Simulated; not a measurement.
**Mg2GaOsC6N6: from a guess to a relaxed structure**

Aim: relax a trial structure of Mg2GaOsC6N6 and see where it ends.

Program: an electronic-structure code. Level of theory: DFT PBE, scalar-relativistic, plane waves, PAW. These are calculated values, not measurements.

**1. Starting point**

Symmetry: Fm-3m, No. 225, cubic system. Conventional cell: a = 10.102 Å, b = 10.102 Å, c = 10.102 Å, α = 90.00°, β = 90.00°, γ = 90.00°. Mg (site symmetry -43m) is surrounded by 12 N at 3.61 Å and 12 C at 3.63 Å. Around Ga (site symmetry m-3m) lie 6 C at 1.90 Å. Around Os (site symmetry m-3m) lie 6 N at 1.98 Å. C (site symmetry 4mm) is surrounded by 1 N at 1.17 Å and 1 Ga at 1.90 Å. N (site symmetry 4mm) is surrounded by 1 C at 1.17 Å and 1 Os at 1.98 Å.

Coordinates:

```cif
data_structure
_symmetry_space_group_name_H-M 'Fm-3m'
_symmetry_Int_Tables_number 225
_cell_length_a 10.1020
_cell_length_b 10.1020
_cell_length_c 10.1020
_cell_angle_alpha 90.000
_cell_angle_beta 90.000
_cell_angle_gamma 90.000
_cell_volume 1030.91
loop_
_atom_site_label
_atom_site_type_symbol
_atom_site_symmetry_multiplicity
_atom_site_Wyckoff_symbol
_atom_site_fract_x
_atom_site_fract_y
_atom_site_fract_z
_atom_site_occupancy
Mg1 Mg 8 c 0.25000 0.75000 0.75000 1
Ga1 Ga 4 a 0.00000 0.00000 0.00000 1
Os1 Os 4 b 0.50000 0.00000 0.00000 1
C1 C 24 e 0.18769 0.00000 0.00000 1
N1 N 24 e 0.30350 0.00000 0.00000 1
```

Recipe of the guess: cyanide-bridged rock-salt net of two metals, 2 guest cations a cell (Fm-3m, No. 225). Lengths come from tabulated atomic sizes and are only a guess.

**2. The guess as it stands, on a coarse mesh**

Contents of input.yaml:

```yaml
crystal:
  lattice:
    - [0.0, 5.051, 5.051]
    - [5.051, 0.0, 5.051]
    - [5.051, 5.051, 0.0]
  atoms:
    - { symbol: Mg, position: [0.25, 0.25, 0.25] }
    - { symbol: Mg, position: [0.75, 0.75, 0.75] }
    - { symbol: Ga, position: [0.0, 0.0, 0.0] }
    - { symbol: Os, position: [0.5, 0.5, 0.5], spin: 1.0 }
    - { symbol: C, position: [0.81231439, 0.18768561, 0.18768561] }
    - { symbol: C, position: [0.18768561, 0.81231439, 0.18768561] }
    - { symbol: C, position: [0.18768561, 0.18768561, 0.81231439] }
    - { symbol: C, position: [0.18768561, 0.81231439, 0.81231439] }
    - { symbol: C, position: [0.81231439, 0.18768561, 0.81231439] }
    - { symbol: C, position: [0.81231439, 0.81231439, 0.18768561] }
    - { symbol: "N", position: [0.69649574, 0.30350426, 0.30350426] }
    - { symbol: "N", position: [0.30350426, 0.69649574, 0.30350426] }
    - { symbol: "N", position: [0.30350426, 0.30350426, 0.69649574] }
    - { symbol: "N", position: [0.30350426, 0.69649574, 0.69649574] }
    - { symbol: "N", position: [0.69649574, 0.30350426, 0.69649574] }
    - { symbol: "N", position: [0.69649574, 0.69649574, 0.30350426] }
basis:
  ecutwfc: 420
kpoints:
  mp_grid: { grid: [4, 4, 4] }
hamiltonian:
  xc: pbe
scf:
  occupations: { method: gaussian, width: 0.1 }
  lower_state_search: "off"
output:
  forces: true
  stress: true
  eigenvalues: true
  populations: true
magnetization:
  spin_polarized: true
```

Launch:

```bash
$ dft run input.yaml --threads 1 --pin off --max-ram 2560MiB --backend cpu --events-out ev --progress --plain --runs-dir out
```

Standard output (excerpt; [...] marks lines left out):

```text
Warning: RAYON_NUM_THREADS=1 ignored (pool sized by the plan → 1); use --threads N
[...]
Pseudopotentials: kind: paw
Pseudopotential: Mg, paw, valence charge 10, recommended cutoff 420 eV (normal), Mg.paw
Pseudopotential: Ga, paw, valence charge 13, recommended cutoff 420 eV (normal), Ga.paw
Pseudopotential: Os, paw, valence charge 16, recommended cutoff 420 eV (normal), Os.paw
Pseudopotential: C, paw, valence charge 4, recommended cutoff 420 eV (normal), C.paw
Pseudopotential: N, paw, valence charge 5, recommended cutoff 420 eV (normal), N.paw
Functional definition: PBE
[...]
Crystal: 16 atoms, lattice volume = 257.728 Å³
[...]
       -0.000000      11.845105      -0.000000
       -0.000000      -0.000000      11.845105
  P = ⅓ Tr σ = 11.8451 GPa (118.451 kbar)
--- Band table (eV; the first three rows and the last of 16) ---
[...]
--- Löwdin populations: 16 sites ---
  site symbol       q [e]    m [muB]
     0     Mg      9.4819     0.4548
     1     Mg      9.4819     0.4548
     2     Ga     12.6090     0.0037
     3     Os     15.0234     0.0290
     4      C      4.0928     0.0033
     5      C      4.0928     0.0033
     6      C      4.0928     0.0033
     7      C      4.0928     0.0033
     8      C      4.0928     0.0033
     9      C      4.0928     0.0033
    10      N      5.2059     0.0051
    11      N      5.2059     0.0051
    12      N      5.2059     0.0051
    13      N      5.2059     0.0051
    14      N      5.2059     0.0051
    15      N      5.2059     0.0051
  spilling = 0.005936 (of n_electrons = 103.000000)
```

Run time: 67 s. Hardware: 1 thread of Intel Xeon at 2.50GHz (Skylake/Cascade Lake), shared host; peak memory 0.72 GiB.

By site:

```csv
atom,moment in the atom's sphere (μB),Löwdin electrons
Mg1,0.31,9.48
Mg2,0.31,9.48
Ga3,0.00,12.61
Os4,0.01,15.02
C5,0.00,4.09
C6,0.00,4.09
C7,0.00,4.09
C8,0.00,4.09
C9,0.00,4.09
C10,0.00,4.09
N11,0.00,5.21
N12,0.00,5.21
N13,0.00,5.21
N14,0.00,5.21
N15,0.00,5.21
N16,0.00,5.21
```

The Löwdin counts miss 0.61 of the 103 electrons, which the atomic orbitals do not span, so they are no charges.

The probe gives pressure 11.8 GPa, largest force 3.60 eV/Å, gap on this mesh none (metal). A cheap, loose relaxation comes first.

(Part 1 of 4 ends here.)
